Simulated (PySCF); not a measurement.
**One shape, several levels: C2H6O2Si (SMILES C=C[SiH](O)O)**

We compute a comparison of 5 runs (HF/def2-SVP, BLYP/6-31G, B3LYP/6-31G*, BLYP/def2-SVP, CCSD(T)/cc-pVDZ) of C2H6O2Si. Input form: a Python script.

Program for the calculation: PySCF 2.14.0.

### 1 The molecule

The species is C2H6O2Si (11 atoms), meant as a singlet with charge 0. SMILES: `C=C[SiH](O)O`. The coordinates come from a PBE0-D4/def2-TZVP relaxation. This is one conformer, not always the lowest.

Bond lengths: C1–C2 1.331 Å, C2–Si3 1.850 Å, Si3–O4 1.645 Å, Si3–O5 1.645 Å, C1–H6 1.087 Å, C1–H7 1.086 Å, C2–H8 1.089 Å, Si3–H9 1.482 Å, O4–H10 0.958 Å, O5–H11 0.959 Å. Some angles: C1–C2–Si3 123.3°, C2–Si3–O4 105.0°, C2–Si3–O5 111.7°, O4–Si3–O5 113.0°, C1–C2–H8 118.3°, Si3–C2–H8 118.4°, C2–C1–H6 122.2°, C2–C1–H7 121.3°, C2–Si3–H9 113.5°, O4–Si3–H9 110.9°.

### 2 Energy and forces at HF/def2-SVP (run 1)

input.py reads:

```python
import pyscf.grad
from pyscf import gto, scf

mol = gto.M(
    atom='''
C    0.133800   0.759600   1.714500
C   -0.503800  -0.137300   0.965800
Si   0.063000  -0.640100  -0.721500
O    1.383100   0.294100  -1.021800
O   -1.126100  -0.452200  -1.842400
H   -0.220800   1.047400   2.700600
H    1.041400   1.242200   1.365000
H   -1.408700  -0.593600   1.365700
H    0.398700  -2.080100  -0.827700
H    1.880500   0.108600  -1.819000
H   -1.575900   0.394600  -1.858500
''',
    max_memory=1860,
    spin=0,
    charge=0,
    verbose=3,
    basis='def2-svp',
)

mf = scf.RHF(mol)
mf.conv_tol = 1e-10
mf.kernel()
if not mf.converged:
    mf = mf.newton().run(mf.mo_coeff, mf.mo_occ)

e_tot = mf.e_tot
print('E = %.10f Eh' % e_tot)
grad = mf.Gradients().kernel()
mf.analyze()
```

Started as:

```
$ OMP_NUM_THREADS=1 python input.py
```

What it wrote:

```text
converged SCF energy = -517.697628246906
[... 17 lines left out ...]
MO #8   energy= -4.2648180306408   occ= 2
[... 11 lines left out ...]
MO #20  energy= -0.534705102306817 occ= 2
[... 11 lines left out ...]
MO #32  energy= 0.289945376705268  occ= 0
[... 11 lines left out ...]
MO #44  energy= 0.739084634620939  occ= 0
[... 11 lines left out ...]
MO #56  energy= 1.12115015525866   occ= 0
[... 11 lines left out ...]
MO #68  energy= 1.65582289503243   occ= 0
[... 11 lines left out ...]
MO #80  energy= 2.12827307696997   occ= 0
[... 11 lines left out ...]
MO #92  energy= 3.10820671864466   occ= 0
[... 11 lines left out ...]
MO #104 energy= 4.12123692105196   occ= 0
[... 12 lines left out ...]
Dipole moment(X, Y, Z, Debye):  0.08423,  1.09489, -0.02601
```

Run time: 27 s. Hardware: 1 thread of Intel Xeon at 2.50GHz (Skylake/Cascade Lake), shared host; peak memory 0.23 GiB.

### 3 Energy and forces at BLYP/6-31G (run 2)

mol.xyz reads:

```xyz
11

C      0.133800     0.759600     1.714500
C     -0.503800    -0.137300     0.965800
Si     0.063000    -0.640100    -0.721500
O      1.383100     0.294100    -1.021800
O     -1.126100    -0.452200    -1.842400
H     -0.220800     1.047400     2.700600
H      1.041400     1.242200     1.365000
H     -1.408700    -0.593600     1.365700
H      0.398700    -2.080100    -0.827700
H      1.880500     0.108600    -1.819000
H     -1.575900     0.394600    -1.858500
```

calc.py reads:

```python
import pyscf.grad
from pyscf import gto, dft

molecule = gto.M(
    atom='mol.xyz',
    spin=0,
    charge=0,
    verbose=4,
    basis='6-31g',
    max_memory=1860,
)

ks = dft.RKS(molecule, xc='blyp')
ks.conv_tol = 1e-10
ks.grids.level = 5
ks.kernel()
if not ks.converged:
    ks = ks.newton().run(ks.mo_coeff, ks.mo_occ)

energy = ks.e_tot
print('E(%s) = %.9f' % ('BLYP', energy))
grad = ks.Gradients().kernel()
ks.analyze()
```

Started as:

```
$ OMP_NUM_THREADS=1 python calc.py
```

What it wrote:

```text
PySCF version 2.14.0

[... 102 lines left out ...]
One-electron Energy =                -1177.943521226175790
[... 9 lines left out ...]
MO #5   energy= -9.90960807742417  occ= 2
[... 7 lines left out ...]
MO #13  energy= -0.539215974209021 occ= 2
[... 7 lines left out ...]
MO #21  energy= -0.261583869555791 occ= 2
[... 7 lines left out ...]
MO #29  energy= 0.100804765570149  occ= 0
[... 7 lines left out ...]
MO #37  energy= 0.289083734309674  occ= 0
[... 7 lines left out ...]
MO #45  energy= 0.799827195628803  occ= 0
[... 7 lines left out ...]
MO #53  energy= 0.971278791578623  occ= 0
[... 7 lines left out ...]
MO #61  energy= 1.5647585832669    occ= 0
[... 75 lines left out ...]
Dipole moment(X, Y, Z, Debye):  0.03022,  0.94588,  0.16363
```

It took 53 s on 1 thread of Intel Xeon at 2.50GHz (Skylake/Cascade Lake), shared host; peak memory 0.62 GiB.

Run 3 isn't shown in full; the table further down has it.

### 4 Energy and gradient at BLYP/def2-SVP (run 4)

run.py reads:

```python
from pyscf import gto, dft

mol = gto.M(
    atom='''
C        0.133800       0.759600       1.714500
C       -0.503800      -0.137300       0.965800
Si       0.063000      -0.640100      -0.721500
O        1.383100       0.294100      -1.021800
O       -1.126100      -0.452200      -1.842400
H       -0.220800       1.047400       2.700600
H        1.041400       1.242200       1.365000
H       -1.408700      -0.593600       1.365700
H        0.398700      -2.080100      -0.827700
H        1.880500       0.108600      -1.819000
H       -1.575900       0.394600      -1.858500
''',
    charge=0,
    max_memory=1860,
    basis='def2-svp',
    verbose=3,
)

mf = dft.RKS(mol)
mf.xc = 'blyp'
mf.conv_tol = 1e-10
mf.grids.level = 5
mf.kernel()
if not mf.converged:
    mf = mf.newton().run(mf.mo_coeff, mf.mo_occ)

etot = mf.e_tot
print('Final energy', etot)
grad = mf.nuc_grad_method().kernel()
dip = mf.dip_moment()
pop, q = mf.mulliken_pop()
```

Started as:

```
$ OMP_NUM_THREADS=1 python run.py
```

What it wrote:

```text
converged SCF energy = -519.481620895096
Final energy -519.4816208950956
[... 8 lines left out ...]
Dipole moment(X, Y, Z, Debye):  0.00056,  1.06800, -0.33191
[... 116 lines left out ...]
charge of   10H =      0.16646
```

Wall time 82 s (1 thread of Intel Xeon at 2.50GHz (Skylake/Cascade Lake), shared host); peak memory 1 GiB.

### 5 The energy at CCSD(T)/cc-pVDZ (run 5)

input.py reads:

```python
from pyscf import gto, cc

molecule = gto.M(
    atom='''
C    0.133800   0.759600   1.714500
C   -0.503800  -0.137300   0.965800
Si   0.063000  -0.640100  -0.721500
O    1.383100   0.294100  -1.021800
O   -1.126100  -0.452200  -1.842400
H   -0.220800   1.047400   2.700600
H    1.041400   1.242200   1.365000
H   -1.408700  -0.593600   1.365700
H    0.398700  -2.080100  -0.827700
H    1.880500   0.108600  -1.819000
H   -1.575900   0.394600  -1.858500
''',
    spin=0,
    basis='cc-pvdz',
    max_memory=1860,
    charge=0,
    verbose=4,
)

myscf = molecule.RHF()
myscf.conv_tol = 1e-10
myscf.kernel()
if not myscf.converged:
    myscf = myscf.newton().run(myscf.mo_coeff, myscf.mo_occ)

mycc = cc.CCSD(myscf, frozen=9)
mycc.kernel()
e_t = mycc.ccsd_t()
etot = mycc.e_tot + e_t
print('Final energy', etot)
myscf.analyze()
```

Started as:

```
$ OMP_NUM_THREADS=1 python input.py
```

What it wrote:

```text
PySCF version 2.14.0

[... 80 lines left out ...]
Init t2, MP2 energy = -518.706055288486  E_corr(MP2) -0.735521169204218
[... 30 lines left out ...]
MO #6   energy= -6.16218582784632  occ= 2
[... 13 lines left out ...]
MO #20  energy= -0.530991430303293 occ= 2
[... 13 lines left out ...]
MO #34  energy= 0.345697437218086  occ= 0
[... 13 lines left out ...]
MO #48  energy= 0.86296570307845   occ= 0
[... 13 lines left out ...]
MO #62  energy= 1.34097053206736   occ= 0
[... 13 lines left out ...]
MO #76  energy= 1.84635033120372   occ= 0
[... 13 lines left out ...]
MO #90  energy= 2.50243121474      occ= 0
[... 13 lines left out ...]
MO #104 energy= 4.07845374769834   occ= 0
[... 118 lines left out ...]
Dipole moment(X, Y, Z, Debye):  0.05285,  1.03624,  0.01476
```

Wall time 1.8 min (1 thread of Intel Xeon at 2.50GHz (Skylake/Cascade Lake), shared host); peak memory 0.82 GiB.

### 6 All runs side by side

| run | level | integration grid | Cartesian functions | energy (Eh) | dipole moment (D) of the reference | HOMO energy (eV) | LUMO energy (eV) | wall time |
| --- | --- | --- | --- | --- | --- | --- | --- | --- |
| 1 | HF/def2-SVP | – | no | -517.697628 | 1.10 | -10.42 | 3.58 | 27 s |
| 2 | BLYP/6-31G | 5 | no | -519.603455 | 0.96 | -6.45 | -0.96 | 53 s |
| 3 | B3LYP/6-31G* (Cartesian functions) | 5 | yes | -519.821923 | 1.07 | -7.45 | -0.23 | 81 s |
| 4 | BLYP/def2-SVP | 5 | no | -519.481621 | 1.12 | -6.47 | -1.08 | 82 s |
| 5 | CCSD(T)/cc-pVDZ | – | no | -518.770302 | 1.04 | -10.34 | 3.64 | 1.8 min |

### 7 Outcome

| quantity | value |
| --- | --- |
| run 5: total energy | -518.77030 Eh |
| run 5: dipole moment (Hartree–Fock density) | 1.04 D |
| run 5: HOMO energy (Hartree–Fock orbitals) | -10.34 eV |
| run 5: LUMO energy (Hartree–Fock orbitals) | 3.64 eV |
| run 5: HOMO–LUMO gap (Hartree–Fock orbitals) | 13.98 eV |
| run 5: correlation energy (9 core orbitals frozen) | -799.8 mEh |
| run 5: (T) correction | -21.12 mEh |
| run 5: T1 diagnostic | 0.012 |

In words: Over runs 1, 2, 3, 4 the dipole moment (its size) runs from 0.96 D (BLYP/6-31G) to 1.12 D (BLYP/def2-SVP). Over runs 1, 2, 3, 4 the HOMO–LUMO gap runs from 5.39 eV (BLYP/def2-SVP) to 14.00 eV (HF/def2-SVP). Exact exchange widens orbital gaps. Totals of different functionals can't be ranked against each other. All runs together took 5.9 min, the longest 1.8 min.
